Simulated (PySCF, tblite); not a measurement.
# C4H11BrSSi2: geometry, infrared bands and NMR shifts

What infrared bands and NMR shifts should C4H11BrSSi2 (`[SiH3]CSC[SiH2]/C=C\Br`) show?

Programs: tblite 0.8.0 and PySCF 2.14.0, with density-fitted response routines of our own. Each step states its level of theory. These are calculated values for one molecule in the gas phase, unless marked as measured. Atoms count from 0, in the outputs and in this text.

### 1 The molecule as given

19 atoms, charge 0, multiplicity 1; geometry from: force field or distance geometry start.

Bonds of the start (Å): Si0–C1 1.86, C1–S2 1.80, S2–C3 1.83, C3–Si4 1.87, Si4–C5 1.84, C5–C6 1.32, C6–Br7 1.92, Si0–H8 1.45, Si0–H9 1.47, Si0–H10 1.49, C1–H11 1.12, C1–H12 1.13, C3–H13 1.11, C3–H14 1.10, Si4–H15 1.47, Si4–H16 1.48, C5–H17 1.07, C6–H18 1.09.

### 2 Geometry optimisation with GFN2-xTB

Job settings and geometry (Å):

```
{"job": {"kind": "relax", "xc": "GFN2-xTB", "basis": "xTB"}, "charge": 0, "multiplicity": 1}
Si     3.388100     0.785200    -0.130200
C      2.705100    -0.849800    -0.693400
S      1.259600    -1.409500     0.228500
C     -0.097200    -0.262500    -0.212400
Si    -1.688000    -0.712600     0.652200
C     -2.829100     0.726900     0.512200
C     -3.954800     0.676000    -0.180700
Br    -4.482600    -0.929800    -1.098100
H      2.454600     1.581700     0.649100
H      4.653900     0.510500     0.567200
H      3.746900     1.520500    -1.374000
H      2.420400    -0.742800    -1.770800
H      3.505500    -1.647300    -0.696800
H     -0.191000    -0.306100    -1.317200
H      0.193800     0.751300     0.110900
H     -1.531900    -1.016300     2.086800
H     -2.340000    -1.822900    -0.072400
H     -2.578900     1.637300     1.009600
H     -4.644200     1.519400    -0.262900
```

Run with:

```bash
> OMP_NUM_THREADS=1 python probes_run.py task.json out
```

The driver reads the jobs from task.json and runs them one after another.

Log:

```text
step      E/eV     max force
  0    -677.23798    1.879
  1    -677.40206    0.940
  2    -677.46441    0.764
  3    -677.51508    0.723
  4    -677.57830    0.536
  5    -677.61316    0.307
  6    -677.62898    0.314
  7    -677.64175    0.299
  8    -677.65561    0.370
  9    -677.66953    0.364
 10    -677.67795    0.230
 11    -677.68160    0.131
 12    -677.68396    0.107
 13    -677.68645    0.136
 14    -677.68887    0.149
 15    -677.69086    0.112
 16    -677.69232    0.087
 17    -677.69362    0.073
 18    -677.69499    0.093
 19    -677.69616    0.089
 20    -677.69689    0.057
 21    -677.69734    0.054
 22    -677.69776    0.059
 23    -677.69821    0.051
 24    -677.69859    0.043
 25    -677.69882    0.031
 26    -677.69897    0.030
 27    -677.69912    0.029
 28    -677.69929    0.035
 29    -677.69946    0.027
 30    -677.69962    0.029
 31    -677.69978    0.029
 32    -677.69996    0.038
 33    -677.70016    0.038
 34    -677.70037    0.045
 35    -677.70058    0.045
 36    -677.70079    0.039
 37    -677.70098    0.042
 38    -677.70114    0.030
 39    -677.70130    0.032
 40    -677.70149    0.038
 41    -677.70171    0.054
 42    -677.70192    0.050
 43    -677.70211    0.029
 44    -677.70229    0.035
 45    -677.70251    0.038
 46    -677.70281    0.059
 47    -677.70319    0.062
 48    -677.70359    0.044
 49    -677.70392    0.045
 50    -677.70418    0.040
 51    -677.70442    0.037
 52    -677.70474    0.041
 53    -677.70514    0.044
 54    -677.70560    0.050
 55    -677.70607    0.055
 56    -677.70660    0.062
 57    -677.70731    0.076
 58    -677.70830    0.075
 59    -677.70933    0.071
 60    -677.71007    0.061
 61    -677.71055    0.066
 62    -677.71075    0.081
 63    -677.71141    0.053
 64    -677.71204    0.045
 65    -677.71275    0.039
 66    -677.71311    0.042
 67    -677.71339    0.042
 68    -677.71396    0.039
 69    -677.71438    0.042
 70    -677.71473    0.046
 71    -677.71507    0.052
 72    -677.71549    0.043
 73    -677.71596    0.043
 74    -677.71640    0.044
 75    -677.71683    0.053
 76    -677.71734    0.060
 77    -677.71815    0.075
 78    -677.71937    0.085
 79    -677.72072    0.081
 80    -677.72149    0.075
 81    -677.72255    0.064
 82    -677.72386    0.076
 83    -677.72560    0.103
 84    -677.72694    0.135
 85    -677.72890    0.101
 86    -677.73030    0.061
 87    -677.73159    0.077
 88    -677.73293    0.092
 89    -677.73411    0.085
 90    -677.73538    0.117
 91    -677.73577    0.141
 92    -677.73698    0.101
 93    -677.73795    0.077
 94    -677.73910    0.055
 95    -677.74050    0.089
 96    -677.74171    0.086
 97    -677.74335    0.101
 98    -677.74461    0.071
 99    -677.74524    0.090
100    -677.74609    0.048
101    -677.74673    0.046
102    -677.74744    0.060
103    -677.74797    0.062
104    -677.74849    0.050
105    -677.74909    0.056
106    -677.74966    0.057
107    -677.75023    0.060
108    -677.75074    0.060
109    -677.75111    0.052
110    -677.75163    0.054
111    -677.75217    0.046
112    -677.75381    0.062
113    -677.75456    0.070
114    -677.75649    0.101
115    -677.75814    0.109
116    -677.75973    0.130
117    -677.76156    0.127
118    -677.76367    0.137
119    -677.76737    0.166
120    -677.76893    0.115
121    -677.77104    0.107
122    -677.77250    0.094
123    -677.77353    0.071
124    -677.77471    0.099
125    -677.77626    0.116
126    -677.77777    0.108
127    -677.77931    0.096
128    -677.78038    0.106
129    -677.78170    0.073
130    -677.78361    0.074
131    -677.78473    0.093
132    -677.78563    0.074
133    -677.78610    0.085
134    -677.78666    0.061
135    -677.78739    0.055
136    -677.78873    0.055
137    -677.78928    0.052
138    -677.78978    0.046
139    -677.79021    0.036
140    -677.79063    0.039
141    -677.79100    0.044
142    -677.79136    0.055
143    -677.79175    0.060
144    -677.79214    0.045
145    -677.79247    0.040
146    -677.79274    0.039
147    -677.79303    0.061
148    -677.79335    0.061
149    -677.79367    0.041
150    -677.79398    0.040
151    -677.79429    0.038
152    -677.79471    0.063
153    -677.79540    0.072
154    -677.79638    0.066
155    -677.79739    0.073
156    -677.79804    0.063
157    -677.79865    0.066
158    -677.79914    0.069
159    -677.79985    0.043
160    -677.80037    0.047
161    -677.80111    0.054
162    -677.80172    0.048
163    -677.80240    0.040
164    -677.80292    0.039
165    -677.80332    0.038
166    -677.80364    0.038
167    -677.80385    0.052
168    -677.80408    0.036
169    -677.80428    0.024
170    -677.80453    0.026
171    -677.80462    0.020
172    -677.80470    0.022
173    -677.80474    0.013
174    -677.80479    0.012
175    -677.80482    0.014
176    -677.80484    0.011
177    -677.80484    0.008
```

Step by step: (not every step is listed)

```tsv
step	energy from step 0 (eV)	largest force (eV/Å)
0	0.0000	1.8790
1	-0.1641	0.9395
2	-0.2264	0.7638
3	-0.2771	0.7232
4	-0.3403	0.5361
5	-0.3752	0.3072
6	-0.3910	0.3141
7	-0.4038	0.2994
8	-0.4176	0.3701
24	-0.4606	0.0427
40	-0.4635	0.0379
56	-0.4686	0.0617
72	-0.4775	0.0432
88	-0.4950	0.0923
104	-0.5105	0.0504
120	-0.5309	0.1151
136	-0.5507	0.0546
152	-0.5567	0.0634
168	-0.5661	0.0357
172	-0.5667	0.0220
173	-0.5668	0.0131
174	-0.5668	0.0118
175	-0.5668	0.0141
176	-0.5669	0.0111
177	-0.5669	0.0080
```

Close pairs (by a distance rule), those that changed most:

```tsv
bond	before (Å)	after (Å)	change (Å)
Si0–C1	1.859	1.906	+0.046
Si4–C5	1.842	1.887	+0.045
C1–H12	1.130	1.089	-0.041
C6–Br7	1.923	1.889	-0.034
C3–Si4	1.866	1.899	+0.034
C1–H11	1.120	1.090	-0.029
Si0–H10	1.489	1.462	-0.027
C1–S2	1.804	1.827	+0.024
```

The next job starts from the end point, and lists it.

### 3 Harmonic vibrations with GFN2-xTB

Job settings and geometry (Å):

```
{"job": {"kind": "ir", "xc": "GFN2-xTB", "basis": "xTB"}, "charge": 0, "multiplicity": 1}
Si     3.417360     0.766781    -0.029608
C      2.705305    -0.786961    -0.872237
S      1.241341    -1.479885    -0.026412
C      0.067191    -0.107250    -0.190799
Si    -1.659609    -0.770818     0.239195
C     -2.830780     0.696589     0.049108
C     -4.130829     0.588006     0.254279
Br    -4.931177    -1.046209     0.762489
H      2.553601     1.917830    -0.309803
H      3.485041     0.527051     1.409220
H      4.738498     1.003503    -0.609361
H      2.428210    -0.615969    -1.912840
H      3.428303    -1.600868    -0.852524
H      0.121117     0.247498    -1.218616
H      0.383069     0.694115     0.474948
H     -1.679549    -1.251678     1.622673
H     -2.029446    -1.829397    -0.704101
H     -2.462850     1.672821    -0.238539
H     -4.854601     1.384091     0.160629
```

Log:

```text
mode    cm-1     km/mol
  1      17.8      0.72
  2      30.9      0.59
  3      47.3      0.08
  4      55.1      0.63
  5      74.8      0.18
  6      95.9      1.14
  7     135.6      2.19
  8     168.1      0.90
  9     183.2      3.68
 10     254.2      1.92
 11     281.6      1.69
 12     442.4      7.67
 13     465.1     48.49
 14     507.7     28.63
 15     523.3     30.61
 16     595.6      4.89
 17     596.5     12.98
 18     664.7     63.59
 19     704.1     10.35
 20     706.8     25.12
 21     718.6    377.35
 22     737.4     25.58
 23     749.0     21.72
 24     751.9     65.34
 25     765.0    222.82
 26     774.6     76.08
 27     779.4    240.95
 28     791.0    201.42
 29     797.8    380.09
 30     811.7     61.18
 31     887.9      0.01
 32    1048.2      5.78
 33    1071.4     13.10
 34    1142.9     18.48
 35    1156.4      7.88
 36    1175.0      6.49
 37    1262.7     42.59
 38    1434.5      9.33
 39    1436.4      8.71
 40    1629.7    165.41
 41    2246.0    265.56
 42    2258.2    245.11
 43    2265.7    102.61
 44    2281.2    319.74
 45    2301.1    271.40
 46    2959.6     21.84
 47    2971.2     22.71
 48    2979.2     12.19
 49    2999.2     13.33
 50    3041.0      6.49
 51    3059.4     17.13
```

The strongest bands and the atoms that carry them (share of the mass-weighted mode):

```tsv
cm⁻¹	km/mol	atoms
719	377.4	H16 42 %, H15 38 %
765	222.8	H9 32 %, H10 32 %
779	240.9	H8 40 %, H9 35 %
798	380.1	C3 30 %, H8 21 %, Si4 12 %, H10 12 %
2246	265.6	H8 96 %
2258	245.1	H16 77 %, H15 19 %
2281	319.7	H10 95 %
2301	271.4	H9 95 %
```

### 4 Shielding tensors: PBE0/pcSseg-1

Settings changed since step 3:

```diff
@@ -1,2 +1,2 @@
-{"job": {"kind": "ir", "xc": "GFN2-xTB", "basis": "xTB"}, "charge": 0, "multiplicity": 1}
+{"job": {"kind": "nmr", "xc": "PBE0", "basis": "pcSseg-1"}, "charge": 0, "multiplicity": 1}
 Si     3.417360     0.766781    -0.029608
```

Method: GIAO PBE0/pcSseg-1 NMR shielding, non-relativistic, gas phase.

Log:

```text
coarse grid: 74384 points
cycle   1  E = -3709.0848733551  dE = -6.562e-01  |g| = 7.787e-01  |ddm| = 4.087e+00
cycle   2  E = -3709.0717003760  dE =  1.317e-02  |g| = 5.760e-01  |ddm| = 7.617e-01
cycle   3  E = -3709.1148945047  dE = -4.319e-02  |g| = 2.521e-01  |ddm| = 6.095e-01
cycle   4  E = -3709.1309380854  dE = -1.604e-02  |g| = 6.134e-02  |ddm| = 2.572e-01
cycle   5  E = -3709.1317261546  dE = -7.881e-04  |g| = 1.381e-02  |ddm| = 5.788e-02
cycle   6  E = -3709.1317773267  dE = -5.117e-05  |g| = 3.452e-03  |ddm| = 1.833e-02
cycle   7  E = -3709.1317804574  dE = -3.131e-06  |g| = 9.362e-04  |ddm| = 4.922e-03
final grid: 152600 points
cycle   8  E = -3709.1318057660  dE =  1.273e-08  |g| = 1.046e-03  |ddm| = 2.981e-03
cycle   9  E = -3709.1318056154  dE =  1.506e-07  |g| = 1.279e-03  |ddm| = 2.767e-03
cycle  10  E = -3709.1318060557  dE = -4.402e-07  |g| = 1.702e-04  |ddm| = 1.510e-03
cycle  11  E = -3709.1318060630  dE = -7.327e-09  |g| = 1.852e-05  |ddm| = 1.677e-04
cycle  12  E = -3709.1318060631  dE = -8.549e-11  |g| = 1.088e-05  |ddm| = 3.069e-05
converged SCF energy = -3709.1318060631

GIAO shielding tensors (ppm)
atom      isotropic    diamagn.    paramagn.     s11        s22        s33       span
  0 Si     421.900     878.783    -456.883    370.635    430.074    464.989     94.354
  1 C      167.259     254.864     -87.604    146.767    163.533    191.478     44.711
  2 S      547.983    1058.463    -510.480    418.191    484.223    741.535    323.345
  3 C      168.080     258.228     -90.148    149.824    168.841    185.576     35.752
  4 Si     406.969     879.821    -472.851    380.595    394.072    446.241     65.645
  5 C       47.901     259.687    -211.786    -65.856     57.436    152.124    217.980
  6 C       36.063     246.130    -210.067    -80.089     68.196    120.083    200.172
  7 Br    2018.558    3123.601   -1105.043   1442.008   1882.768   2730.898   1288.891
  8 H       27.494      29.269      -1.776     23.391     27.591     31.499      8.108
  9 H       27.834      28.620      -0.787     24.519     26.349     32.633      8.114
 10 H       27.622      27.912      -0.291     23.898     25.110     33.856      9.957
 11 H       29.694      31.634      -1.940     23.882     29.035     36.164     12.282
 12 H       29.973      29.818       0.155     23.695     27.736     38.489     14.794
 13 H       30.291      34.954      -4.663     24.920     30.226     35.727     10.808
 14 H       29.297      35.067      -5.769     22.762     30.367     34.763     12.001
 15 H       27.171      28.828      -1.657     22.050     28.668     30.797      8.747
 16 H       27.074      28.804      -1.731     21.974     28.654     30.593      8.619
 17 H       25.319      32.292      -6.973     23.417     23.493     29.047      5.630
 18 H       24.548      26.781      -2.233     19.375     26.092     28.178      8.803
```

Wall time 2.1 min (1 thread of Arm Neoverse N1, shared host); peak memory 1.1 GiB.

The references, computed at this level on geometries of the same kind, shield at (ppm): ¹H TMS 31.72, ¹³C TMS 186.9, ²⁹Si TMS 349.2, ³³S CS2 504, ⁷⁹Br HBr 2622. Their shielding less the atom's gives the shift. The references are single molecules in the gas phase. Atoms listed in one row are averaged.

```tsv
atoms	environment	σ (ppm)	δ (ppm)	δ scaled to CDCl3
C6	alkene CH	36.1	150.9	130.5
C5	alkene CH	47.9	139.0	133.8
C1	sp3 CH2 bonded to S and Si	167.3	19.7	12.9
C3	sp3 CH2 bonded to S and Si	168.1	18.8	12.1
H18	hydrogen on an alkene CH	24.55	7.17	6.86
H17	hydrogen on an alkene CH	25.32	6.40	6.14
H15, H16	hydrogen on a silicon bonded to 2 C	27.12	4.59	–
H8, H9, H10	hydrogen on a silicon bonded to C	27.65	4.07	–
H13, H14	hydrogen on an sp3 CH2 bonded to S and Si	29.79	1.92	1.92
H11, H12	hydrogen on an sp3 CH2 bonded to S and Si	29.83	1.88	1.88
Si4	silicon bonded to 2 C, 2 H	407.0	-57.8	–
Si0	silicon bonded to C, 3 H	421.9	-72.7	–
S2	sulfide sulfur	548	-44	–
Br7	bromine bonded to C	2019	603	–
```

The scaled column applies a straight-line fit of computed shieldings to shifts measured in CDCl3, with any fitted terms for Cl, Br or S neighbours (root-mean-square error 0.16 ppm for H, 1.9 ppm for C).

Charges from the same density, by scheme (e):

```tsv
atoms	Mulliken	IAO	Hirshfeld	ESP fit
Si0	0.50	0.60	0.31	0.49
C1	-0.61	-0.62	-0.16	-0.47
S2	-0.04	0.08	-0.01	-0.16
C3	-0.67	-0.63	-0.17	-0.53
Si4	0.75	0.76	0.31	0.43
C5	-0.41	-0.44	-0.15	-0.16
C6	-0.09	-0.19	-0.04	-0.32
Br7	-0.12	0.02	0.01	-0.01
```

Mayer bond orders: Si0–C1 0.87, C1–S2 0.98, S2–C3 1.00, C3–Si4 0.85, Si4–C5 0.84, C5–C6 1.89, C6–Br7 1.05.

Orbitals, density, ELF and potential are computed afterwards from the orbital file.

Frontier orbitals at PBE0/pcSseg-1, with the share of their density that lies nearest to each atom:

```tsv
orbital	energy (eV)	lies on
HOMO	-6.30	S2 75 %
LUMO	-0.81	C5, C6 about 31 % each; H17, H18 about 8 % each; Br7 7 %
```

ELF in a plane through or near 10 of the atoms.

Values, 10 rows by 14 columns:
```
0.00 0.00 0.00 0.00 0.00 0.00 0.00 0.00 0.00 0.00 0.00 0.00 0.00 0.00
0.00 0.00 0.00 0.00 0.15 0.13 0.00 0.00 0.00 0.00 0.00 0.00 0.00 0.00
0.00 0.00 0.10 0.05 0.98 0.99 0.00 0.00 0.08 0.86 0.01 0.40 0.02 0.00
0.00 0.06 1.00 0.90 0.97 0.98 0.04 0.08 0.24 1.00 0.16 1.00 0.79 0.00
0.00 0.15 1.00 0.97 0.10 0.11 0.40 0.45 0.10 0.17 0.77 0.88 0.04 0.00
0.00 0.00 0.23 0.16 0.88 0.41 0.60 0.42 0.19 0.86 0.33 0.63 0.70 0.17
0.00 0.00 0.00 0.59 0.67 0.84 0.70 0.32 0.32 0.69 0.24 0.69 0.87 0.26
0.00 0.00 0.00 0.95 0.91 0.54 0.96 0.12 0.98 0.99 0.14 0.76 0.53 0.02
0.00 0.00 0.00 0.02 0.02 0.25 0.81 0.06 0.55 0.70 0.00 0.13 0.03 0.00
0.00 0.00 0.00 0.00 0.00 0.00 0.00 0.00 0.00 0.00 0.00 0.00 0.00 0.00
```
The map spans 15.2 Å across and 9.0 Å up, centred on the molecule. Atoms in the plane (x, y in Å): C1 (-2.8, -0.8), C3 (-0.1, -0.1), C5 (2.8, 0.7), C6 (4.1, 0.6), H8 (-2.6, 1.9), H10 (-4.8, 1.0), H12 (-3.5, -1.6), H16 (2.0, -1.9), H17 (2.4, 1.6), H18 (4.9, 1.4).

On the surface of density 0.002 e/bohr³ the electrostatic potential runs from -1.07 V near S2 to 1.17 V near H18.

### 5 What came out

| quantity | value |
| --- | --- |
| strongest single infrared mode (GFN2-xTB) | 798 cm⁻¹, 380 km/mol |
| zero-point energy (GFN2-xTB) | 79.8 kcal/mol |
| ¹³C shifts against TMS (PBE0/pcSseg-1) | 150.9, 139.0, 19.7, 18.8 ppm |
| ¹H shifts against TMS (PBE0/pcSseg-1, means over atoms taken as alike) | 7.17, 6.40, 4.59, 4.07, 1.92, 1.88 ppm |
| ²⁹Si shifts against TMS (PBE0/pcSseg-1) | -57.8, -72.7 ppm |
| ³³S shifts against CS2 (PBE0/pcSseg-1) | -44 ppm |
| ⁷⁹Br shifts against HBr (PBE0/pcSseg-1) | 603 ppm |
| surface potential, least and greatest | -1.07 V and 1.17 V |

The optimisation took 177 steps and gained 0.567 eV; among the close pairs (by a distance rule), Si0–C1 changed most, from 1.859 to 1.906 Å. All 51 modes are real, so the xTB geometry is a minimum. The strongest single mode, at 798 cm⁻¹, is carried by C3, H8, Si4, H10. Unscaled tight-binding wavenumbers are off by several per cent, some by more. Its intensities can rank the bands wrongly. C6 stands next to heavy halogen, whose spin-orbit shielding this run leaves out, so the computed shift lies too far downfield, most of all for carbon beside Br or I. At PBE0/pcSseg-1: Shielding is most anisotropic at Br7 (span 1289 ppm, paramagnetic term -1105 ppm). At PBE0/pcSseg-1, counted by nearest atom on the grid, the HOMO lies on S2 75 %, the LUMO on C5, C6 about 31 % each; H17, H18 about 8 % each. Spin-orbit coupling is left out, which matters for shieldings and couplings at and beside the heavy atoms.
